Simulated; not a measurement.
# doublet [CBrO]2+ at 6 levels

We compute a comparison of 6 runs (U-r2SCAN0/STO-3G, UB2PLYP/STO-3G, UB3LYP/STO-3G, UCAM-B3LYP/STO-3G, RPA@PBE/STO-3G, UMP2/STO-3G) of doublet [CBrO]2+. 

The calculation is run with an electronic-structure code.

26 further runs of the same task are left out: 21 that didn't finish, 5 set aside as unsound or not needed.

**1. The molecule**

The species is [CBrO]2+ (3 atoms), meant as a doublet with charge +2. As SMILES of the parent species, `[O+]#CBr`. The coordinates come from a GFN2-xTB relaxation. That shape belongs to the parent species and isn't relaxed for this state.

Bond lengths: O1–C2 1.116 Å, C2–Br3 1.708 Å. Angles: O1–C2–Br3 179.9°.

**2. The energy at U-r2SCAN0/STO-3G (run 1)**

Contents of input.yaml:

```yaml
crystal:
  periodic: [false, false, false]
  atoms:
    - {symbol: O, position_ang: [1.129250, 0.192530, 0.642000]}
    - {symbol: C, position_ang: [0.169940, 0.028470, 0.096560]}
    - {symbol: Br, position_ang: [-1.299200, -0.221000, -0.738560]}
basis:
  gaussian:
    orbitals: STO-3G
total_charge: 2
magnetization:
  spin_polarized: true
  initial_magnetization: 1
hamiltonian:
  xc: {name: r2SCAN0}
accuracy: high
```

Started as:

```
$ dft run input.yaml --threads 1 --pin off --max-ram 2610MiB --events-out events.jsonl --progress --plain --runs-dir runs
```

Standard output:

```text
Warning: RAYON_NUM_THREADS=1 ignored (pool sized by the plan → 1); use --threads N
Functional definition: r2SCAN0
  name "r2SCAN0"
  parameter a = 0.25
  parameter k0 = 0.174
  parameter k1 = 0.065
  parameter a1 = 4.9479
  exchange = (1 - a)*r2scan_x(k0 = k0, k1 = k1, a1 = a1) + a*exact_x
  correlation = r2scan_c
402 factors; integrals over basis functions are off by at most 1.8e-8 eV
mean field evaluation 1: about -72287.5462 eV, gradient 3.7e1 eV
mean field evaluation 2: about -72199.8608 eV, gradient 1.2e2 eV
mean field evaluation 4: about -72297.7806 eV, gradient 3.6e0 eV
mean field evaluation 8: about -72297.8528 eV, gradient 1.8e-1 eV
mean field evaluation 16: about -72297.8540 eV, gradient 3.7e-5 eV
mean field evaluation 32: about -72297.8540 eV, gradient 2.7e-5 eV
mean field -72297.85396666 eV, -2656.8971280291 hartree, gradient 8.8e-8 eV, S^2 0.770665; 1 other end points of the search recorded, 0 dependent functions left out
reference -72297.85396691 eV, -2656.8971280383 hartree; 24, 23 occupied and 4, 5 virtual orbitals, 402 factors
Total energy: -72297.85396691 eV, -2656.8971280383 hartree
```

It took 31 s on 1 thread of Arm Neoverse V1, shared host; peak memory 0.24 GiB.

**3. The energy at UB2PLYP/STO-3G (run 2)**

Contents of molecule.yaml:

```yaml
crystal:
  periodic: [false, false, false]
  atoms:
    - {symbol: O, position_ang: [1.129250, 0.192530, 0.642000]}
    - {symbol: C, position_ang: [0.169940, 0.028470, 0.096560]}
    - {symbol: Br, position_ang: [-1.299200, -0.221000, -0.738560]}
basis:
  gaussian:
    orbitals: STO-3G
total_charge: 2
magnetization:
  spin_polarized: true
  initial_magnetization: 1
hamiltonian:
  xc: {name: B2PLYP}
correlation:
  frozen_orbitals: {Br: 9, C: 1, O: 1}
accuracy: high
```

Started as:

```
$ dft run molecule.yaml --threads 1 --pin off --max-ram 2610MiB --events-out events.jsonl --progress --plain --runs-dir runs
```

Standard output, shortened:

```text
Warning: RAYON_NUM_THREADS=1 ignored (pool sized by the plan → 1); use --threads N
Functional definition: B2PLYP
  name "B2PLYP"
[...]
402 factors; integrals over basis functions are off by at most 1.8e-8 eV
[...]
mean field -72281.62477011 eV, -2656.3007160565 hartree, gradient 3.7e-8 eV, S^2 0.783005; 6 other end points of the search recorded, 0 dependent functions left out
11 core orbitals not correlated: weight in the atoms' cores, before any rotation towards them, 1.000 or more for the frozen orbitals, at most 0.000 for the correlated occupied ones
reference -72281.62478227 eV, -2656.3007165036 hartree; 13, 12 occupied and 4, 5 virtual orbitals, 402 factors
second order -6.11672804 eV of doubles, -0.00000000 eV of singles
Total energy: -72283.27629885 eV, -2656.3614086182 hartree
```

It took 51 s on 1 thread of Arm Neoverse V1, shared host; peak memory 0.16 GiB.

Runs 3 to 5 aren't shown in full; the table further down has their settings and results.

**4. The energy at UMP2/STO-3G (run 6)**

Contents of molecule.yaml:

```yaml
crystal:
  periodic: [false, false, false]
  atoms:
    - {symbol: O, position_ang: [1.129250, 0.192530, 0.642000]}
    - {symbol: C, position_ang: [0.169940, 0.028470, 0.096560]}
    - {symbol: Br, position_ang: [-1.299200, -0.221000, -0.738560]}
basis:
  gaussian: {orbitals: STO-3G}
total_charge: 2
magnetization: {spin_polarized: true, initial_magnetization: 1}
correlation: {method: mp2, frozen_orbitals: {Br: 9, C: 1, O: 1}}
accuracy: high
```

Started as:

```
$ dft run molecule.yaml --threads 1 --pin off --max-ram 2610MiB --events-out events.jsonl --progress --plain --runs-dir runs
```

Standard output, shortened:

```text
Warning: RAYON_NUM_THREADS=1 ignored (pool sized by the plan → 1); use --threads N
Functional definition: HF
  name "HF"
[...]
402 factors; integrals over basis functions are off by at most 1.8e-8 eV
[...]
mean field -72245.20103660 eV, -2654.9621685389 hartree, gradient 9.4e-9 eV, S^2 0.970310; 7 other end points of the search recorded, 0 dependent functions left out
11 core orbitals not correlated: weight in the atoms' cores, before any rotation towards them, 1.000 or more for the frozen orbitals, at most 0.000 for the correlated occupied ones
reference -72245.20103660 eV, -2654.9621685389 hartree; 13, 12 occupied and 4, 5 virtual orbitals, 402 factors
second order -3.82639334 eV of doubles, -0.00000000 eV of singles
Total energy: -72249.02742994 eV, -2655.1027859006 hartree
```

Wall time 6.3 s (1 thread of Arm Neoverse V1, shared host); peak memory 0.095 GiB.

**5. All runs side by side**

| run | level | frozen core orbitals | energy (Eh) | ⟨S²⟩ | wall time |
| --- | --- | --- | --- | --- | --- |
| 1 | U-r2SCAN0/STO-3G | – | -2656.897128 | 0.771 | 31 s |
| 2 | UB2PLYP/STO-3G | 11 | -2656.361409 | 0.783 | 51 s |
| 3 | UB3LYP/STO-3G | – | -2656.774545 | 0.759 | 12 s |
| 4 | UCAM-B3LYP/STO-3G | – | -2656.807551 | 0.762 | 36 s |
| 5 | RPA@PBE/STO-3G | 11 | -2655.206937 | 0.754 | 16 s |
| 6 | UMP2/STO-3G | 11 | -2655.102786 | 0.970 | 6.3 s |

**6. What came out**

| quantity | value |
| --- | --- |
| run 6: total energy | -2655.10279 Eh |
| run 6: correlation energy (11 core orbitals frozen) | -140.6 mEh |
| run 6: ⟨S²⟩ of the reference determinant | 0.970 |

Totals of different functionals can't be ranked against each other. In runs 1, 2, 3, 4, 5, 6 the basis is minimal, so the values are rough. Spin contamination of the reference: run 6 ⟨S²⟩ = 0.97. All runs together took 2.5 min, the longest 51 s.
